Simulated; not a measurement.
# NbTe2: what a guessed cell relaxes into

Where does this trial cell of NbTe2 go when cell and atoms are let free?

Method: DFT PBE, scalar-relativistic, plane waves, PAW.

**1. The starting structure**

The structure is tetragonal, space group P4mm (No. 99). The conventional cell has a = 4.593 Å, b = 4.593 Å, c = 4.255 Å, α = 90.00°, β = 90.00°, γ = 90.00°. Nb (site symmetry 4mm) has 4 Te at 2.30 Å as nearest neighbours. Te (site symmetry 2mm) has 2 Nb at 2.30 Å as nearest neighbours.

Coordinates:

```cif
data_structure
_symmetry_space_group_name_H-M 'P4mm'
_symmetry_Int_Tables_number 99
_cell_length_a 4.5933
_cell_length_b 4.5933
_cell_length_c 4.2552
_cell_angle_alpha 90.000
_cell_angle_beta 90.000
_cell_angle_gamma 90.000
_cell_volume 89.78
loop_
_atom_site_label
_atom_site_type_symbol
_atom_site_symmetry_multiplicity
_atom_site_Wyckoff_symbol
_atom_site_fract_x
_atom_site_fract_y
_atom_site_fract_z
_atom_site_occupancy
Nb1 Nb 1 a 0.00000 0.00000 0.81856 1
Te1 Te 2 c 0.50000 0.00000 0.80873 1
```

A structure generator made this guess: random cell by space group and Wyckoff sites (P4mm, No. 99). Its size is a rough estimate.

**2. Probe: one point on a coarse mesh**

input.yaml

```yaml
crystal:
  lattice:
    - [4.59329371, 0.0, 0.0]
    - [0.0, 4.59329371, 0.0]
    - [0.0, 0.0, 4.25524881]
  atoms:
    - { symbol: Nb, position: [0.0, 0.0, 0.81856348] }
    - { symbol: Te, position: [0.5, 0.0, 0.80872827] }
    - { symbol: Te, position: [0.0, 0.5, 0.80872827] }
basis:
  ecutwfc: 420
kpoints:
  mp_grid: { grid: [4, 4, 4] }
hamiltonian:
  xc: pbe
scf:
  occupations: { method: gaussian, width: 0.1 }
  lower_state_search: "off"
output:
  forces: true
  stress: true
  eigenvalues: true
```

The run is started by

```sh
$ dft run input.yaml --threads 1 --pin off --max-ram 2560MiB --backend cpu --events-out ev --progress --plain --runs-dir out
```

The log of the run, shortened:

```text
[...]
SCF converged after 9 iterations
Free energy (F): -18505.805096 eV
[...]
E sigma→0 (E₀):  -18505.792860 eV
Entropy (-TS):   -0.024473 eV (-8.158 meV/atom)
Fermi energy:    10.018056 eV
[...]
--- Forces (eV/Å), atoms counted from 1 ---
  atom   1  Nb    -0.00000000     0.00000000     0.35188032
  atom   2  Te     0.00000000     0.00000000    -0.17593805
  atom   3  Te    -0.00000000     0.00000000    -0.17593805
[...]
--- Stress (GPa, compression-positive) ---
       65.840179       0.000000       0.000000
        0.000000      65.840179       0.000000
        0.000000       0.000000      -3.740658
  P = ⅓ Tr σ = 42.6466 GPa (426.466 kbar)
--- Band table (eV; the first three rows and the last of 18) ---
  k-point 0: bands = ["-44.4232", "-27.5952", "-27.5434", "-27.5124", "-27.4175", "-27.3823", "-27.3823", "-27.3765", "-27.3632", "-27.3632", "-27.3522", "-21.1920", "-21.1920", "-20.3277", "-3.5209", "-1.4388", "6.2995", "6.2995", "7.4318", "8.4726", "9.0523", "9.9081", "9.9081", [...]
[...]
```

Wall time 1.4 s (1 thread of AMD EPYC 9R45 (Zen 5), shared host); peak memory 0.39 GiB.

Read-out: pressure 42.6 GPa, largest force 0.35 eV/Å, gap on this mesh none (metal). A guess like this is first relaxed loosely on the coarse mesh.

[end of part 1 of 4]
